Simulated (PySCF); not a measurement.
# C₁₀H₂₂NP+ (doublet): open-shell or spin-flip excitations

What do calculations give for the open-shell or spin-flip excitations of C₁₀H₂₂NP+ (doublet) (`CCN(CC)P1CCCCCC1`)?

Computed with PySCF 2.14.0 and routines of our own; the level stands in each step. Atoms count from 0.

## Step 1: The starting structure

34 atoms, charge 1, multiplicity 2; geometry from: GFN2-xTB.

## Step 2: Open-shell or spin-flip excitations: unrestricted TDDFT wB97X-D/def2-SVP

What the job is given:

```
{"job": {"kind": "uabs", "xc": "wB97X-D", "basis": "def2-SVP", "nstates": 10, "tda": false}, "charge": 1, "multiplicity": 2}
C     -2.610209    -2.182439     0.028573
C     -1.904809    -1.505880    -1.146571
N     -1.391457    -0.192992    -0.808084
C     -2.370035     0.889615    -0.828891
C     -2.624057     1.505185     0.543664
P     -0.041445    -0.010918     0.173529
C      0.780291     1.498262    -0.544913
C      1.802886     2.081458     0.420314
C      2.488096     1.011383     1.265323
C      3.175459    -0.096823     0.459314
C      2.394803    -1.412309     0.481477
C      1.087031    -1.399121    -0.305990
H     -3.476565    -1.607706     0.344381
H     -1.928175    -2.277957     0.872395
H     -2.944933    -3.172698    -0.266104
H     -2.607525    -1.388031    -1.975271
H     -1.082855    -2.131652    -1.497080
H     -2.023884     1.664761    -1.520495
H     -3.306810     0.494794    -1.224851
H     -3.410693     2.250847     0.466693
H     -1.730484     1.989508     0.934583
H     -2.940637     0.741211     1.249829
H      0.028774     2.240884    -0.807721
H      1.253728     1.142497    -1.464882
H      1.317636     2.793551     1.090068
H      2.553448     2.633204    -0.150414
H      1.724548     0.562171     1.918655
H      3.211434     1.499940     1.918526
H      3.338375     0.223677    -0.570610
H      4.157399    -0.296767     0.888503
H      3.021800    -2.200421     0.058835
H      2.193853    -1.684160     1.520025
H      0.569616    -2.342845    -0.126221
H      1.281947    -1.290643    -1.378553
```

Level: unrestricted TDDFT wB97X-D/def2-SVP, vertical, gas phase, core orbitals frozen in the response.

On the command line:

```console
OMP_NUM_THREADS=4 python excited_run.py task.json out
```

The driver reads the jobs from task.json and runs them one after another.

Output:

```text
coarse grid: 27192 points
cycle   1  E = -789.4207968771  dE =  2.117e+00  |g| = 2.856e-01  |ddm| = 4.105e+00
cycle   2  E = -789.4550299993  dE = -3.423e-02  |g| = 1.952e-01  |ddm| = 8.012e-01
cycle   3  E = -789.4740754898  dE = -1.905e-02  |g| = 6.024e-02  |ddm| = 2.967e-01
cycle   4  E = -789.4755554397  dE = -1.480e-03  |g| = 3.091e-02  |ddm| = 9.588e-02
cycle   5  E = -789.4760574401  dE = -5.020e-04  |g| = 4.932e-03  |ddm| = 4.118e-02
cycle   6  E = -789.4760933593  dE = -3.592e-05  |g| = 2.158e-03  |ddm| = 1.471e-02
cycle   7  E = -789.4761020680  dE = -8.709e-06  |g| = 1.017e-03  |ddm| = 7.282e-03
final grid: 253184 points
cycle   8  E = -789.5890033735  dE = -2.035e-04  |g| = 3.450e-03  |ddm| = 4.393e-02
cycle   9  E = -789.5890096048  dE = -6.231e-06  |g| = 2.243e-03  |ddm| = 1.006e-02
cycle  10  E = -789.5890120355  dE = -2.431e-06  |g| = 7.709e-04  |ddm| = 2.952e-03
cycle  11  E = -789.5890123466  dE = -3.111e-07  |g| = 3.750e-04  |ddm| = 1.446e-03
cycle  12  E = -789.5890124533  dE = -1.067e-07  |g| = 1.528e-04  |ddm| = 6.033e-04
cycle  13  E = -789.5890124905  dE = -3.721e-08  |g| = 7.862e-05  |ddm| = 4.377e-04
cycle  14  E = -789.5890125094  dE = -1.890e-08  |g| = 3.777e-05  |ddm| = 4.100e-04
cycle  15  E = -789.5890125139  dE = -4.456e-09  |g| = 1.617e-05  |ddm| = 2.197e-04
cycle  16  E = -789.5890125147  dE = -8.667e-10  |g| = 5.871e-06  |ddm| = 1.107e-04
converged SCF energy = -789.5890125147

Static polarisability (au): isotropic 136.102, principal 103.471 131.385 173.451

<S^2> of the reference = 0.7564 (exact 0.7500)

Excitations
state   eV       nm        f      <S^2>   main configurations
  1   2.7228    455.4   0.09136   0.756   Hb->Lb 0.96
  2   4.0251    308.0   0.01349   0.773   H-1b->Lb 0.54, H-4b->Lb 0.30
  3   4.4371    279.4   0.00344   0.773   H-2b->Lb 0.85
  4   4.5947    269.8   0.02741   0.776   H-3b->Lb 0.39, H-1b->Lb 0.27, H-4b->Lb 0.16
  5   4.8262    256.9   0.00454   0.774   H-4b->Lb 0.33, H-3b->Lb 0.21, H-5b->Lb 0.16, H-1b->Lb 0.15
  6   4.9773    249.1   0.00088   0.773   H-5b->Lb 0.35, H-3b->Lb 0.29, H-6b->Lb 0.15, H-4b->Lb 0.08
  7   5.0177    247.1   0.00071   0.766   H-6b->Lb 0.62, H-5b->Lb 0.32
  8   5.5394    223.8   0.00421   0.771   H-7b->Lb 0.66, H-8b->Lb 0.29
  9   5.7017    217.5   0.01119   0.772   H-8b->Lb 0.55, H-7b->Lb 0.23, H-9b->Lb 0.15
 10   5.8394    212.3   0.00597   0.775   H-9b->Lb 0.74, H-8b->Lb 0.08
```

It took 8.8 min on 4 threads of Arm Neoverse N1, shared host; peak memory 1.8 GiB.

Key values:

```
quantity  value
    ⟨S²⟩  0.756
```

Löwdin spin populations:

C0 0.03; C1 -0.01; N2 0.40; C3 -0.01; C4 0.02; P5 0.40; C6 0.06; C7 0.00; C8 0.01; C9 0.00; C10 0.00; C11 0.03; H12 0.00; H13 0.00; H14 0.00; H15 0.01; H16 0.00; H17 0.01; H18 0.00; H19 0.00; H20 0.00; H21 0.00; H22 0.00; H23 0.01; H24 0.00; H25 0.00; H26 0.01; H27 0.00; H28 0.00; H29 0.00; H30 0.00; H31 0.00; H32 0.00; H33 0.01

## Step 3: Open-shell or spin-flip excitations: unrestricted TDDFT wB97X-D/def2-SVP in water

The job, as its differences from that of step 2:

```diff
@@ -1,2 +1,2 @@
-{"job": {"kind": "uabs", "xc": "wB97X-D", "basis": "def2-SVP", "nstates": 10, "tda": false}, "charge": 1, "multiplicity": 2}
+{"job": {"kind": "uabs", "xc": "wB97X-D", "basis": "def2-SVP", "nstates": 10, "tda": false, "solvent": "water", "pol": false}, "charge": 1, "multiplicity": 2}
 C     -2.610209    -2.182439     0.028573
```

Level: unrestricted TDDFT wB97X-D/def2-SVP, vertical, IEF-PCM water (non-equilibrium linear response), core orbitals frozen in the response.

Output:

```text
coarse grid: 27192 points
cycle   1  E = -789.4998180932  dE =  2.039e+00  |g| = 2.694e-01  |ddm| = 4.105e+00
cycle   2  E = -789.5344770706  dE = -3.466e-02  |g| = 1.651e-01  |ddm| = 6.668e-01
cycle   3  E = -789.5479025279  dE = -1.343e-02  |g| = 5.507e-02  |ddm| = 2.364e-01
cycle   4  E = -789.5492148222  dE = -1.312e-03  |g| = 2.677e-02  |ddm| = 8.616e-02
cycle   5  E = -789.5496005846  dE = -3.858e-04  |g| = 4.558e-03  |ddm| = 3.479e-02
cycle   6  E = -789.5496322415  dE = -3.166e-05  |g| = 2.196e-03  |ddm| = 1.384e-02
cycle   7  E = -789.5496403834  dE = -8.142e-06  |g| = 9.358e-04  |ddm| = 6.549e-03
final grid: 253184 points
cycle   8  E = -789.6624303146  dE = -2.044e-04  |g| = 3.306e-03  |ddm| = 4.347e-02
cycle   9  E = -789.6624367542  dE = -6.440e-06  |g| = 1.960e-03  |ddm| = 9.575e-03
cycle  10  E = -789.6624385974  dE = -1.843e-06  |g| = 7.184e-04  |ddm| = 2.550e-03
cycle  11  E = -789.6624388839  dE = -2.865e-07  |g| = 3.189e-04  |ddm| = 1.345e-03
cycle  12  E = -789.6624389632  dE = -7.927e-08  |g| = 1.372e-04  |ddm| = 5.229e-04
cycle  13  E = -789.6624389954  dE = -3.224e-08  |g| = 6.999e-05  |ddm| = 4.083e-04
cycle  14  E = -789.6624390130  dE = -1.757e-08  |g| = 4.003e-05  |ddm| = 3.669e-04
cycle  15  E = -789.6624390191  dE = -6.112e-09  |g| = 1.760e-05  |ddm| = 2.551e-04
cycle  16  E = -789.6624390205  dE = -1.384e-09  |g| = 6.521e-06  |ddm| = 1.442e-04
cycle  17  E = -789.6624390206  dE = -1.360e-10  |g| = 3.008e-06  |ddm| = 3.990e-05
converged SCF energy = -789.6624390206

<S^2> of the reference = 0.7565 (exact 0.7500)

Excitations
state   eV       nm        f      <S^2>   main configurations
  1   2.6698    464.4   0.10879   0.756   Hb->Lb 0.97
  2   4.1087    301.8   0.01792   0.773   H-1b->Lb 0.60, H-4b->Lb 0.27
  3   4.6543    266.4   0.01465   0.771   H-2b->Lb 0.51, H-6b->Lb 0.16, H-3b->Lb 0.11
  4   4.8095    257.8   0.02364   0.774   H-2b->Lb 0.38, H-3b->Lb 0.28, H-5b->Lb 0.15
  5   5.0185    247.1   0.00172   0.775   H-4b->Lb 0.40, H-6b->Lb 0.27, H-1b->Lb 0.24
  6   5.0636    244.9   0.00093   0.767   H-5b->Lb 0.65, H-6b->Lb 0.24
  7   5.1840    239.2   0.00263   0.775   H-3b->Lb 0.50, H-6b->Lb 0.21, H-4b->Lb 0.14
  8   5.6390    219.9   0.00875   0.770   H-7b->Lb 0.89
  9   5.8220    213.0   0.01711   0.771   H-8b->Lb 0.57, H-9b->Lb 0.32
 10   5.9622    208.0   0.05653   0.845   Ha->La 0.85
```

Run time: 7.7 min. Hardware: 4 threads of Arm Neoverse N1, shared host; peak memory 2.4 GiB.

From this job:

```
quantity  value
    ⟨S²⟩  0.756
```

## Step 4: Open-shell or spin-flip excitations: unrestricted TDA B97-2/6-311G**

The job, as its differences from that of step 3:

```diff
@@ -1,2 +1,2 @@
-{"job": {"kind": "uabs", "xc": "wB97X-D", "basis": "def2-SVP", "nstates": 10, "tda": false, "solvent": "water", "pol": false}, "charge": 1, "multiplicity": 2}
+{"job": {"kind": "uabs", "xc": "B97-2", "basis": "6-311G**", "nstates": 6, "tda": true}, "charge": 1, "multiplicity": 2}
 C     -2.610209    -2.182439     0.028573
```

With the program's defaults for keys left out, this is: unrestricted TDA B97-2/6-311G**, vertical, gas phase, core orbitals frozen in the response.

Output:

```text
coarse grid: 27192 points
cycle   1  E = -790.0816110640  dE =  1.486e+00  |g| = 3.984e-01  |ddm| = 3.187e+00
cycle   2  E = -790.0469967566  dE =  3.461e-02  |g| = 4.747e-01  |ddm| = 8.730e-01
cycle   3  E = -790.1627285294  dE = -1.157e-01  |g| = 6.762e-02  |ddm| = 4.946e-01
cycle   4  E = -790.1636514408  dE = -9.229e-04  |g| = 5.179e-02  |ddm| = 1.177e-01
cycle   5  E = -790.1648486530  dE = -1.197e-03  |g| = 1.448e-02  |ddm| = 6.112e-02
cycle   6  E = -790.1649525696  dE = -1.039e-04  |g| = 3.399e-03  |ddm| = 1.786e-02
cycle   7  E = -790.1649601785  dE = -7.609e-06  |g| = 1.612e-03  |ddm| = 5.331e-03
final grid: 253184 points
cycle   8  E = -790.1479438170  dE = -1.930e-04  |g| = 4.196e-03  |ddm| = 5.353e-02
cycle   9  E = -790.1479290234  dE =  1.479e-05  |g| = 7.167e-03  |ddm| = 1.003e-02
cycle  10  E = -790.1479510996  dE = -2.208e-05  |g| = 1.082e-03  |ddm| = 7.238e-03
cycle  11  E = -790.1479516173  dE = -5.177e-07  |g| = 5.581e-04  |ddm| = 1.608e-03
cycle  12  E = -790.1479517829  dE = -1.656e-07  |g| = 1.385e-04  |ddm| = 5.799e-04
cycle  13  E = -790.1479517981  dE = -1.518e-08  |g| = 7.262e-05  |ddm| = 2.486e-04
cycle  14  E = -790.1479518021  dE = -4.030e-09  |g| = 3.434e-05  |ddm| = 1.496e-04
cycle  15  E = -790.1479518030  dE = -8.567e-10  |g| = 7.920e-06  |ddm| = 6.825e-05
converged SCF energy = -790.1479518030

Static polarisability (au): isotropic 143.138, principal 108.413 138.881 182.119

<S^2> of the reference = 0.7552 (exact 0.7500)

Excitations
state   eV       nm        f      <S^2>   main configurations
  1   2.9528    419.9   0.11860   0.756   Hb->Lb 0.95
  2   3.5313    351.1   0.00452   0.763   H-1b->Lb 0.92
  3   3.6191    342.6   0.00102   0.763   H-2b->Lb 0.95
  4   3.9393    314.7   0.03766   0.764   H-3b->Lb 0.86, H-4b->Lb 0.10
  5   4.1093    301.7   0.00318   0.763   H-4b->Lb 0.83, H-3b->Lb 0.12
  6   4.4492    278.7   0.00769   0.762   H-5b->Lb 0.85, H-6b->Lb 0.10
```

Run time: 7.5 min. Hardware: 4 threads of Arm Neoverse N1, shared host; peak memory 2.5 GiB.

In short:

```
quantity  value
    ⟨S²⟩  0.755
```

## Step 5: What came out

| quantity | value |
| --- | --- |
| lowest and brightest state of nearly pure spin, of 10 (step 2, unrestricted TDDFT wB97X-D/def2-SVP) | 2.72 eV; 2.72 eV, f = 0.091 |
| lowest and brightest state of nearly pure spin, of 10 (step 3, unrestricted TDDFT wB97X-D/def2-SVP in water) | 2.67 eV; 2.67 eV, f = 0.109 |
| lowest and brightest state of nearly pure spin, of 6 (step 4, unrestricted TDA B97-2/6-311G**) | 2.95 eV; 2.95 eV, f = 0.119 |

The lowest state of nearly pure spin runs from 2.67 to 2.95 eV over the runs.
